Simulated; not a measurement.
# Zr3O: a closer look at a trial structure, part 2 of 3

Aim: for this structure of Zr3O, compute bands, density of states and charges, tighten the relaxation and compute its phonons.

DFT PBE, scalar-relativistic, plane waves, PAW.

**3. Tight relaxation for the response runs, on the response runs' mesh and smearing**

Contents of input.yaml:

```yaml
crystal:
  lattice:
    - [-1.6429472, 2.3137953, 4.7496726]
    - [1.6429472, -2.3137953, 4.7496726]
    - [1.6429472, 2.3137953, -4.7496726]
  atoms:
    - { symbol: Zr, position: [0.662514, 0.162514, 0.5] }
    - { symbol: Zr, position: [0.337486, 0.837486, 0.5] }
    - { symbol: Zr, position: [0.0, 0.5, 0.5] }
    - { symbol: O, position: [0.5, 0.5, 0.0] }
basis:
  ecutwfc: 420
kpoints:
  mp_grid: { grid: [18, 18, 18] }
hamiltonian:
  xc: pbe
scf:
  occupations: { method: fermi_dirac, width: 0.15 }
output:
  forces: true
  stress: true
  eigenvalues: true
relax:
  adjacent_minimum: "off"
  f_tol: 0.001
  max_steps: 60
  cell: { stress_tol: 0.01 }
```

Launch:

```bash
$ dft run input.yaml --threads 1 --pin off --max-ram 3072MiB --backend cpu --events-out ev --progress --plain --runs-dir out
```

Output:

```text
Warning: RAYON_NUM_THREADS=1 ignored (pool sized by the plan → 1); use --threads N
basis.fft_grid_basis auto: the FFT boxes are laid along the combinations [[1, 0, 1], [0, 1, 1], [0, 0, 1]] of the cell's own vectors, 4.628, 3.286 and 5.533 Å long. The dense box has 32×24×40 points. Along the cell's own vectors, as sized, it would have 40×40×40, 2.08 times as many. Of the 8 symmetry operations that the crystal satisfies within crystal.symmetry.tolerance (time reversal apart; of a slab, those that keep its plane) the dense box along the cell's own vectors carries 8, and the one as laid loses 6 of those. basis.fft_grid_basis: typed keeps the cell's own vectors: state it where this run's energies or levels are differenced outside the engine with another run's, or held beside a run that keeps those vectors.
band count auto-derived: 27 (N_el = 42.0; filled up to band 21; 26 by the electrons, moments and atoms)
Engine: dft, aarch64-unknown-linux-gnu
Pseudopotentials: kind: paw
Pseudopotential: Zr, paw, valence charge 12, recommended cutoff 420 eV (normal), Zr.paw
Pseudopotential: O, paw, valence charge 6, recommended cutoff 420 eV (normal), O.paw
Functional definition: PBE
  parameter kappa = 0.804
  parameter beta = 0.06672455060314922
  exchange = pbe_x(kappa = kappa, mu = beta*pi^2/3)
  correlation = pbe_c(beta = beta)
Crystal: 4 atoms, lattice volume = 72.222 Å³
Basis set: ecut = 420 eV, 1449 PW (Γ), FFT grids on a1+a3, a2+a3, a3, exchange–correlation on 64×48×80 points (8 copies of the dense FFT grid, shifted against one another)
Bands: 27, of which v1, the nominal top of the filled ones, is band 21 counted from 1 (20 counted from 0)
Symmetry: 8 space group operations
Space group: Immm (ITA 71), of the structure as read, at distance tolerance 4.2e-5 Å
k-points: 865 of 5832
Non-local potential: Zr, projectors of the file, l = 0: 3, l = 1: 2, l = 2: 2, l = 3: 2
Non-local potential: O, projectors of the file, l = 0: 2, l = 1: 2, l = 2: 1
PAW form: soft (Blöchl's): semilocal exchange-correlation on the pseudo side does not see the compensation charge
PAW one-centre angular grid: Zr, 590 points (default); XC on 64 Gauss nodes
PAW one-centre angular grid: O, 110 points (default); XC on 64 Gauss nodes
Initial density: superposition of atomic densities (neutral atoms: chi_scale 0, normalization atom), corrected by the library's trained network
Initial wavefunctions: pseudopotential atomic-orbital guess
Functional: x = pbe(κ = 0.804, μ = 0.2195149727645171), c = pbe(β = 0.06672455060314922)
SCF iter   1: F=—  HF=-13121.900821 eV  |F-HF|=—  |Δ(HF+E_count)|=         —  Δρ=6.40e-3  dr2=4.22e-2  ethr=1.77e-3  ⟨swp⟩=4.1  Hψ=85243  notcnv=0
preconditioner: auto → Kerker (q_TF=auto, 2.493 Å⁻¹)  [metal: Δε(μ)=0.004 eV  Ē_g=5.295 eV  σ=0.150 eV  W_gap=0.01  n_scr=18 (ndim 8)  ℏωp=17.5 eV  f_vac=0.000  D(μ)=3.02/eV (n_scr^D=30)]
SCF iter   2: F=—  HF=-13121.894719 eV  |F-HF|=—  |Δ(HF+E_count)|=   6.10e-3  Δρ=3.01e-3  dr2=7.78e-3  ethr=1.00e-4  ⟨swp⟩=1.8  Hψ=31852  notcnv=0
SCF iter   3: F=—  HF=-13121.894040 eV  |F-HF|=—  |Δ(HF+E_count)|=   6.80e-4  Δρ=1.40e-3  dr2=2.60e-3  ethr=1.85e-5  ⟨swp⟩=1.6  Hψ=27420  notcnv=0
SCF iter   4: F=—  HF=-13121.893598 eV  |F-HF|=—  |Δ(HF+E_count)|=   4.42e-4  Δρ=3.65e-4  dr2=1.01e-4  ethr=6.20e-6  ⟨swp⟩=2.0  Hψ=30128  notcnv=0
SCF iter   5: F=—  HF=-13121.893584 eV  |F-HF|=—  |Δ(HF+E_count)|=   1.39e-5  Δρ=1.45e-4  dr2=1.31e-5  ethr=2.40e-7  ⟨swp⟩=2.0  Hψ=30149  notcnv=0
SCF iter   6: F=—  HF=-13121.893590 eV  |F-HF|=—  |Δ(HF+E_count)|=   6.27e-6  Δρ=2.26e-5  dr2=3.66e-7  ethr=3.12e-8  ⟨swp⟩=2.0  Hψ=29736  notcnv=0
SCF iter   7: F=-13121.893590 eV  HF=-13121.893590 eV  |F-HF|=4.16e-9  |Δ(HF+E_count)|=   7.43e-9  Δρ=4.40e-6  dr2=1.42e-8  ethr=2.38e-10  ⟨swp⟩=5.0  Hψ=95457  notcnv=0
SCF 1 converged in 7 iterations: F = -13121.893590 eV  dr2 = 1.42e-8
relax step   1: F+E_penalty+E_count = -13121.89359006 eV  Δ(F+E_penalty+E_count) = +0.000e0 eV  max|allowed force component| = 3.554e-2 eV/Å  Δτ_max = 0.0000 Å  P = +0.187 GPa  Ω = 72.222 Å³  (7 SCF iters, dr2 threshold 1.00e-7 eV, accepted)
Crystal: 4 atoms, lattice volume = 72.518 Å³
Basis set: ecut = 420 eV, 1427 PW (Γ), FFT grids on a1+a3, a2+a3, a3, exchange–correlation on 64×48×80 points (8 copies of the dense FFT grid, shifted against one another)
Initial density: handed on by an earlier stage of this run
Initial wavefunctions: those handed on with the density
iter 1 solved again at ethr=3.33e-6 eV; its pass at ethr=3.10e-3 eV (dr2=1.40e-3 eV) is discarded
SCF iter   1: F=—  HF=-13121.892724 eV  |F-HF|=—  |Δ(HF+E_count)|=         —  Δρ=1.25e-3  dr2=1.41e-3  ethr=3.33e-6  ⟨swp⟩=1.9  Hψ=123268  notcnv=0
preconditioner: auto → Kerker (q_TF=auto, 2.491 Å⁻¹)  [metal: Δε(μ)=0.001 eV  Ē_g=5.239 eV  σ=0.150 eV  W_gap=0.00  n_scr=18 (ndim 8)  ℏωp=17.4 eV  f_vac=0.000  D(μ)=3.12/eV (n_scr^D=34)]
SCF iter   2: F=—  HF=-13121.892435 eV  |F-HF|=—  |Δ(HF+E_count)|=   2.89e-4  Δρ=7.40e-4  dr2=5.03e-4  ethr=3.33e-6  ⟨swp⟩=1.0  Hψ=23361  notcnv=0
SCF iter   3: F=—  HF=-13121.892287 eV  |F-HF|=—  |Δ(HF+E_count)|=   1.48e-4  Δρ=3.56e-4  dr2=9.03e-5  ethr=1.20e-6  ⟨swp⟩=2.1  Hψ=31433  notcnv=0
SCF iter   4: F=—  HF=-13121.892271 eV  |F-HF|=—  |Δ(HF+E_count)|=   1.58e-5  Δρ=8.06e-5  dr2=3.02e-6  ethr=2.15e-7  ⟨swp⟩=2.0  Hψ=28840  notcnv=0
SCF iter   5: F=—  HF=-13121.892271 eV  |F-HF|=—  |Δ(HF+E_count)|=   1.02e-7  Δρ=2.73e-5  dr2=5.37e-7  ethr=9.52e-10  ⟨swp⟩=5.3  Hψ=102875  notcnv=0
SCF iter   6: F=-13121.892271 eV  HF=-13121.892271 eV  |F-HF|=3.00e-9  |Δ(HF+E_count)|=   5.90e-9  Δρ=4.96e-6  dr2=1.06e-8  ethr=9.52e-10  ⟨swp⟩=3.8  Hψ=65503  notcnv=0
SCF 2 converged in 6 iterations: F = -13121.892271 eV  dr2 = 1.06e-8
relax step   2: F+E_penalty+E_count = -13121.89227150 eV  Δ(F+E_penalty+E_count) = +1.319e-3 eV  max|allowed force component| = 7.088e-2 eV/Å  Δτ_max = 0.0016 Å  P = -0.328 GPa  Ω = 72.518 Å³  energy of the carried Pulay correction = -3.168e-4 eV  (6 SCF iters, dr2 threshold 4.00e-7 eV, rejected (line search))
Crystal: 4 atoms, lattice volume = 72.251 Å³
Basis set: ecut = 420 eV, 1425 PW (Γ), FFT grids on a1+a3, a2+a3, a3, exchange–correlation on 64×48×80 points (8 copies of the dense FFT grid, shifted against one another)
iter 1 solved again at ethr=2.93e-6 eV; its pass at ethr=3.10e-3 eV (dr2=1.23e-3 eV) is discarded
SCF iter   1: F=—  HF=-13121.894718 eV  |F-HF|=—  |Δ(HF+E_count)|=         —  Δρ=9.33e-4  dr2=1.27e-3  ethr=2.93e-6  ⟨swp⟩=1.6  Hψ=120481  notcnv=0
preconditioner: auto → Kerker (q_TF=auto, 2.492 Å⁻¹)  [metal: Δε(μ)=0.001 eV  Ē_g=5.238 eV  σ=0.150 eV  W_gap=0.00  n_scr=18 (ndim 8)  ℏωp=17.5 eV  f_vac=0.000  D(μ)=3.07/eV (n_scr^D=34)]
SCF iter   2: F=—  HF=-13121.894519 eV  |F-HF|=—  |Δ(HF+E_count)|=   1.98e-4  Δρ=4.75e-4  dr2=2.84e-4  ethr=2.93e-6  ⟨swp⟩=2.0  Hψ=25987  notcnv=0
SCF iter   3: F=—  HF=-13121.894449 eV  |F-HF|=—  |Δ(HF+E_count)|=   6.97e-5  Δρ=2.29e-4  dr2=8.03e-5  ethr=6.76e-7  ⟨swp⟩=2.3  Hψ=30361  notcnv=0
SCF iter   4: F=—  HF=-13121.894436 eV  |F-HF|=—  |Δ(HF+E_count)|=   1.38e-5  Δρ=7.43e-5  dr2=3.70e-6  ethr=1.91e-7  ⟨swp⟩=2.0  Hψ=30435  notcnv=0
SCF iter   5: F=—  HF=-13121.894435 eV  |F-HF|=—  |Δ(HF+E_count)|=   4.55e-7  Δρ=2.91e-5  dr2=6.75e-7  ethr=8.80e-9  ⟨swp⟩=2.0  Hψ=30781  notcnv=0
SCF iter   6: F=—  HF=-13121.894435 eV  |F-HF|=—  |Δ(HF+E_count)|=   8.98e-8  Δρ=4.47e-6  dr2=1.73e-8  ethr=1.61e-9  ⟨swp⟩=2.0  Hψ=30005  notcnv=0
SCF iter   7: F=—  HF=-13121.894435 eV  |F-HF|=—  |Δ(HF+E_count)|=   3.29e-9  Δρ=1.05e-6  dr2=8.62e-10  ethr=4.13e-11  ⟨swp⟩=2.0  Hψ=35611  notcnv=0
SCF iter   8: F=—  HF=-13121.894435 eV  |F-HF|=—  |Δ(HF+E_count)|=  1.04e-10  Δρ=1.77e-7  dr2=2.35e-11  ethr=2.05e-12  ⟨swp⟩=2.3  Hψ=36761  notcnv=0
SCF iter   9: F=-13121.894435 eV  HF=-13121.894435 eV  |F-HF|=3.64e-12  |Δ(HF+E_count)|=  1.82e-12  Δρ=3.42e-8  dr2=1.06e-12  ethr=1.00e-12  ⟨swp⟩=4.0  Hψ=93907  notcnv=0
the search or the solves at the SCF's close seem to have found levels that the self-consistency loop had missed (the run counts 3). By its estimate they hold 9.92e-12 electrons. The energies and the density leave them out; if the run goes on with those levels, later outputs use occupations computed again with them
SCF 3 converged in 9 iterations: F = -13121.894435 eV  dr2 = 1.06e-12
relax step   3: F+E_penalty+E_count = -13121.89443501 eV  Δ(F+E_penalty+E_count) = -8.450e-4 eV  max|allowed force component| = 4.440e-3 eV/Å  Δτ_max = 0.0036 Å  P = +0.050 GPa  Ω = 72.251 Å³  energy of the carried Pulay correction = -3.070e-5 eV  (9 SCF iters, accepted)
Crystal: 4 atoms, lattice volume = 72.307 Å³
Basis set: ecut = 420 eV, 1433 PW (Γ), FFT grids on a1+a3, a2+a3, a3, exchange–correlation on 64×48×80 points (8 copies of the dense FFT grid, shifted against one another)
iter 1 solved again at ethr=1.20e-8 eV; its pass at ethr=3.10e-3 eV (dr2=5.06e-6 eV) is discarded
SCF iter   1: F=—  HF=-13121.894381 eV  |F-HF|=—  |Δ(HF+E_count)|=         —  Δρ=8.49e-5  dr2=5.53e-6  ethr=1.20e-8  ⟨swp⟩=2.3  Hψ=119185  notcnv=0
preconditioner: auto → Kerker (q_TF=auto, 2.492 Å⁻¹)  [metal: Δε(μ)=0.000 eV  Ē_g=5.240 eV  σ=0.150 eV  W_gap=0.00  n_scr=18 (ndim 8)  ℏωp=17.5 eV  f_vac=0.000  D(μ)=3.07/eV (n_scr^D=34)]
SCF iter   2: F=—  HF=-13121.894387 eV  |F-HF|=—  |Δ(HF+E_count)|=   5.41e-6  Δρ=4.64e-5  dr2=1.20e-6  ethr=1.20e-8  ⟨swp⟩=1.8  Hψ=25677  notcnv=0
SCF iter   3: F=—  HF=-13121.894387 eV  |F-HF|=—  |Δ(HF+E_count)|=   2.16e-7  Δρ=1.66e-5  dr2=3.15e-7  ethr=2.86e-9  ⟨swp⟩=2.3  Hψ=30982  notcnv=0
SCF iter   4: F=-13121.894387 eV  HF=-13121.894387 eV  |F-HF|=8.56e-9  |Δ(HF+E_count)|=   4.86e-8  Δρ=5.89e-6  dr2=1.74e-8  ethr=6.16e-11  ⟨swp⟩=3.0  Hψ=87772  notcnv=0
the search or the solves at the SCF's close seem to have found levels that the self-consistency loop had missed (the run counts 1). By its estimate they hold 1.50e-12 electrons. The energies and the density leave them out; if the run goes on with those levels, later outputs use occupations computed again with them
SCF 4 converged in 4 iterations: F = -13121.894387 eV  dr2 = 1.74e-8
relax step   4: F+E_penalty+E_count = -13121.89438650 eV  Δ(F+E_penalty+E_count) = +4.851e-5 eV  max|allowed force component| = 4.949e-3 eV/Å  Δτ_max = 0.0002 Å  P = -0.066 GPa  Ω = 72.307 Å³  energy of the carried Pulay correction = -9.035e-5 eV  (4 SCF iters, dr2 threshold 2.59e-8 eV, accepted)
Crystal: 4 atoms, lattice volume = 72.268 Å³
iter 1 solved again at ethr=1.99e-9 eV; its pass at ethr=3.10e-3 eV (dr2=8.36e-7 eV) is discarded
SCF iter   1: F=—  HF=-13121.894431 eV  |F-HF|=—  |Δ(HF+E_count)|=         —  Δρ=3.58e-5  dr2=1.05e-6  ethr=1.99e-9  ⟨swp⟩=3.0  Hψ=124148  notcnv=0
preconditioner: auto → Kerker (q_TF=auto, 2.492 Å⁻¹)  [metal: Δε(μ)=0.001 eV  Ē_g=5.242 eV  σ=0.150 eV  W_gap=0.00  n_scr=18 (ndim 8)  ℏωp=17.5 eV  f_vac=0.000  D(μ)=3.07/eV (n_scr^D=34)]
SCF iter   2: F=—  HF=-13121.894437 eV  |F-HF|=—  |Δ(HF+E_count)|=   5.90e-6  Δρ=2.15e-5  dr2=3.45e-7  ethr=1.99e-9  ⟨swp⟩=2.0  Hψ=25333  notcnv=0
SCF iter   3: F=—  HF=-13121.894437 eV  |F-HF|=—  |Δ(HF+E_count)|=   6.76e-8  Δρ=9.88e-6  dr2=9.01e-8  ethr=8.23e-10  ⟨swp⟩=2.0  Hψ=30440  notcnv=0
SCF iter   4: F=-13121.894437 eV  HF=-13121.894437 eV  |F-HF|=1.78e-9  |Δ(HF+E_count)|=   1.87e-8  Δρ=2.30e-6  dr2=3.87e-9  ethr=3.72e-11  ⟨swp⟩=2.6  Hψ=76479  notcnv=0
SCF 5 converged in 4 iterations: F = -13121.894437 eV  dr2 = 3.87e-9
relax step   5: F+E_penalty+E_count = -13121.89443667 eV  Δ(F+E_penalty+E_count) = -5.017e-5 eV  max|allowed force component| = 3.438e-4 eV/Å  Δτ_max = 0.0001 Å  P = +0.009 GPa  Ω = 72.268 Å³  energy of the carried Pulay correction = -4.945e-5 eV  (4 SCF iters, dr2 threshold 1.56e-8 eV, accepted)
Crystal: 4 atoms, lattice volume = 72.275 Å³
iter 1 solved again at ethr=1.34e-9 eV; its pass at ethr=3.10e-3 eV (dr2=5.62e-7 eV) is discarded
SCF iter   1: F=—  HF=-13121.894424 eV  |F-HF|=—  |Δ(HF+E_count)|=         —  Δρ=1.74e-5  dr2=5.68e-7  ethr=1.34e-9  ⟨swp⟩=1.7  Hψ=105305  notcnv=0
preconditioner: auto → Kerker (q_TF=auto, 2.492 Å⁻¹)  [metal: Δε(μ)=0.000 eV  Ē_g=5.241 eV  σ=0.150 eV  W_gap=0.00  n_scr=18 (ndim 8)  ℏωp=17.5 eV  f_vac=0.000  D(μ)=3.07/eV (n_scr^D=34)]
SCF iter   2: F=—  HF=-13121.894430 eV  |F-HF|=—  |Δ(HF+E_count)|=   5.98e-6  Δρ=8.62e-6  dr2=1.41e-7  ethr=1.34e-9  ⟨swp⟩=2.0  Hψ=24588  notcnv=0
SCF iter   3: F=—  HF=-13121.894430 eV  |F-HF|=—  |Δ(HF+E_count)|=   3.17e-8  Δρ=4.23e-6  dr2=3.53e-8  ethr=3.35e-10  ⟨swp⟩=2.2  Hψ=29717  notcnv=0
SCF iter   4: F=—  HF=-13121.894430 eV  |F-HF|=—  |Δ(HF+E_count)|=   8.43e-9  Δρ=1.43e-6  dr2=1.40e-9  ethr=8.40e-11  ⟨swp⟩=2.0  Hψ=30365  notcnv=0
SCF iter   5: F=-13121.894430 eV  HF=-13121.894430 eV  |F-HF|=1.16e-10  |Δ(HF+E_count)|=  3.04e-10  Δρ=5.85e-7  dr2=2.45e-10  ethr=1.00e-12  ⟨swp⟩=4.0  Hψ=72521  notcnv=0
SCF 6 converged in 5 iterations: F = -13121.894430 eV  dr2 = 2.45e-10
relax step   6: F+E_penalty+E_count = -13121.89442961 eV  Δ(F+E_penalty+E_count) = +7.056e-6 eV  max|allowed force component| = 4.789e-4 eV/Å  Δτ_max = 0.0001 Å  P = -0.001 GPa  Ω = 72.275 Å³  energy of the carried Pulay correction = -5.666e-5 eV  (5 SCF iters, dr2 threshold 2.64e-10 eV, accepted)
Initial wavefunctions: pseudopotential atomic-orbital guess (no wavefunctions were taken with the density)
iter 1 solved again at ethr=7.36e-8 eV; its pass at ethr=3.10e-3 eV (dr2=3.09e-5 eV) is discarded
SCF iter   1: F=—  HF=-13121.894494 eV  |F-HF|=—  |Δ(HF+E_count)|=         —  Δρ=2.47e-5  dr2=3.29e-8  ethr=7.36e-8  ⟨swp⟩=3.0  Hψ=151270  notcnv=0
SCF iter   2: F=—  HF=-13121.894500 eV  |F-HF|=—  |Δ(HF+E_count)|=   6.32e-6  Δρ=1.28e-5  dr2=8.87e-9  ethr=7.83e-11  ⟨swp⟩=2.1  Hψ=39903  notcnv=0
SCF iter   3: F=—  HF=-13121.894500 eV  |F-HF|=—  |Δ(HF+E_count)|=   1.81e-7  Δρ=2.02e-6  dr2=1.91e-9  ethr=2.11e-11  ⟨swp⟩=2.0  Hψ=29329  notcnv=0
SCF iter   4: F=—  HF=-13121.894500 eV  |F-HF|=—  |Δ(HF+E_count)|=  2.91e-10  Δρ=2.98e-7  dr2=3.15e-11  ethr=4.54e-12  ⟨swp⟩=2.0  Hψ=28085  notcnv=0
SCF iter   5: F=—  HF=-13121.894500 eV  |F-HF|=—  |Δ(HF+E_count)|=  4.73e-11  Δρ=7.53e-8  dr2=4.10e-12  ethr=1.00e-12  ⟨swp⟩=1.0  Hψ=23355  notcnv=0
SCF iter   6: F=-13121.894500 eV  HF=-13121.894500 eV  |F-HF|=0.00e0  |Δ(HF+E_count)|=  3.64e-12  Δρ=2.98e-8  dr2=4.74e-13  ethr=1.00e-12  ⟨swp⟩=4.8  Hψ=84696  notcnv=0
SCF 7 converged in 6 iterations: F = -13121.894500 eV  dr2 = 4.74e-13
relax step   7: F+E_penalty+E_count = -13121.89450036 eV  Δ(F+E_penalty+E_count) = -7.075e-5 eV  max|allowed force component| = 4.854e-4 eV/Å  Δτ_max = 0.0000 Å  P = +0.001 GPa  Ω = 72.275 Å³  stress off target by 8.84e-3 GPa  SCF on the basis re-selected at this cell (its energy is not comparable with the rows above)  (6 SCF iters)
basis re-selected at this cell: Δ(F+E_penalty+E_count) = -7.075e-5 eV, ΔP = +0.002 GPa vs the last step (what re-selecting the basis moved, of the pressure what is left beyond the Pulay correction that the steps carried, after the strain that the cell walked since its last selection, with what the two solves' SCF thresholds leave and, on support functions, any second-order correction that the steps lacked; it is no measure of the basis error at this ecutwfc). This SCF's stress stands 8.84e-3 GPa from its target on what of the cell is left free (relax.cell.stress_tol is 1.00e-2 GPa) and its largest allowed force component is 4.85e-4 eV/Å (relax.f_tol is 1.00e-3 eV/Å): within both
SCF converged after 6 iterations
Free energy (F): -13121.894500 eV
Harris-Foulkes:  -13121.894500 eV  (|F-HF|=0.00e0)
Internal energy: -13121.664377 eV  (E = F + TS)
E sigma→0 (E₀):  -13121.779439 eV
Entropy (-TS):   -0.230124 eV (-57.531 meV/atom)
Fermi energy:    14.691632 eV
--- Per-component energies (eV) ---
  E_band       = -256.374606
  E_kinetic    = 1176.751835
  E_local      = -2211.411743  (includes V_loc(G=0)·N_el)
  E_nonlocal   = 287.209872
  E_hartree    = 718.081574
  E_xc         = -559.960902
  E_vxc        = -668.675884  (∫ρ·V_xc dr)
  E_paw        = -9019.838414  (= ΣΔE_a)
  E_vpaw       = -276.414325  (= ΣTr[D̂ρ^β])
  E_aug_tail   = 0.002497  (compensation charges beyond the density's cutoff)
  E_ewald      = -3512.499096
  E_smearing   = -0.230124  (= −TS)
  E_closure    = -0.000000  (closes the sum)
  Σ components = -13121.894500   (vs F -13121.894500, Δ=0.00e0)
--- Forces (eV/Å), atoms counted from 1 ---
  atom   1  Zr     0.00000000     0.00000000     0.00048541
  atom   2  Zr    -0.00000000    -0.00000000    -0.00048541
  atom   3  Zr     0.00000000     0.00000000     0.00000000
  atom   4  O      0.00000000    -0.00000000    -0.00000000
  max |Σ_I F_I| component: 2.78e-17 eV/Å
--- Stress (GPa, compression-positive) ---
       -0.008837      -0.000000      -0.000000
       -0.000000       0.002069       0.000000
       -0.000000       0.000000       0.008470
  P = ⅓ Tr σ = 0.0006 GPa (0.006 kbar)
--- Band table (eV; the first three rows and the last of 865) ---
  k-point 0: bands = ["-34.2882", "-34.1418", "-34.0801", "-12.7920", "-12.5670", "-12.3722", "-12.3289", "-12.1421", "-12.1388", "-11.8635", "-11.8431", "-11.8087", "-5.6971", "7.8074", "8.2360", "8.6915", "10.1181", "13.0935", "13.6530", "14.5831", "15.1017", "15.1593", "15.4365", "15.5861", "16.2972", "16.9829", "17.2936"]
  k-point 1: bands = ["-34.2847", "-34.1416", "-34.0804", "-12.8102", "-12.5356", "-12.4031", "-12.2959", "-12.1568", "-12.1462", "-11.8849", "-11.8510", "-11.8112", "-5.6793", "7.8263", "8.1870", "8.6366", "10.2480", "13.1636", "13.6291", "14.4997", "15.0086", "15.1884", "15.3329", "15.6609", "16.1584", "17.0828", "17.3812"]
  k-point 2: bands = ["-34.2745", "-34.1412", "-34.0810", "-12.8414", "-12.4716", "-12.4361", "-12.2724", "-12.2074", "-12.1427", "-11.9533", "-11.8615", "-11.8186", "-5.6297", "7.8771", "8.0689", "8.4895", "10.5934", "13.3565", "13.5591", "14.2864", "14.7597", "15.1915", "15.2733", "15.8114", "15.9018", "17.1836", "17.5412"]
  k-point 864: bands = ["-34.2103", "-34.2096", "-34.0916", "-12.7192", "-12.6707", "-12.2679", "-12.2515", "-12.0735", "-12.0333", "-12.0101", "-11.9793", "-11.8629", "-5.6577", "7.5966", "8.2025", "8.7416", "11.4523", "12.2277", "12.3728", "14.1893", "14.6992", "14.7731", "15.9002", "16.4186", "16.5468", "17.1140", "17.3582"]
--- Relaxed structure (6 steps of the walk, 5 accepted, 1 SCFs on fresh bases) ---
  F+E_penalty+E_count = -13121.89450036 eV   max|allowed force component| = 4.854e-4 eV/Å   (the final SCF, on the basis selected at the relaxed cell)
  cell:  # Å, volume = 72.2752 Å³
    - [-1.6382883957205252, 2.3123372757082215, 4.769662300291643]
    - [1.6382883957205252, -2.3123372757082215, 4.769662300291643]
    - [1.6382883957205252, 2.3123372757082215, -4.769662300291643]
  atoms:
    - { symbol: Zr, position: [0.6628934329239494, 0.16289343292394937, 0.49999999999999994] }
    - { symbol: Zr, position: [0.3371065670760506, 0.8371065670760505, 0.5] }
    - { symbol: Zr, position: [-1.2840121275371609e-20, 0.49999999999999994, 0.49999999999999994] }
    - { symbol: O, position: [0.5, 0.5, 5.20230210184117e-36] }
```

It took 9.7 min on 1 thread of Arm Neoverse V2, shared host; peak memory 1.4 GiB.

The steps of the relaxation:

| step | energy from step 1 (eV/cell) | largest force component (eV/Å) | pressure (GPa) | volume (Å³) |
| --- | --- | --- | --- | --- |
| 1 | 0.0000 | 0.0355 | 0.19 | 72.22 |
| 2 | 0.0013 | 0.0709 | -0.33 | 72.52 |
| 3 | -0.0008 | 0.0044 | 0.05 | 72.25 |
| 4 | -0.0008 | 0.0049 | -0.07 | 72.31 |
| 5 | -0.0008 | 0.0003 | 0.01 | 72.27 |
| 6 | -0.0008 | 0.0005 | 0.00 | 72.28 |
| 7 | -0.0009 | 0.0005 | 0.00 | 72.28 |

Step 1 is the start. Step 7 repeats the geometry before it on a plane-wave basis chosen anew for that cell, so its energy need not be comparable with the rows above. Step 2 was tried and not accepted.

Lengths and angles in the start's conventional setting:

|  | before | after | change |
| --- | --- | --- | --- |
| a (Å) | 3.286 | 3.277 | -0.3 % |
| b (Å) | 4.628 | 4.625 | -0.1 % |
| c (Å) | 9.499 | 9.539 | +0.4 % |
| volume (Å³/atom) | 18.06 | 18.07 | +0.1 % |
| shortest distance (Å) | 2.254 | 2.258 | +0.2 % |
| space group (0.01 Å) | Immm | Immm | same |

The run keeps the 8 symmetry operations of the start, so it could not have lowered the symmetry.

[end of part 2 of 3]
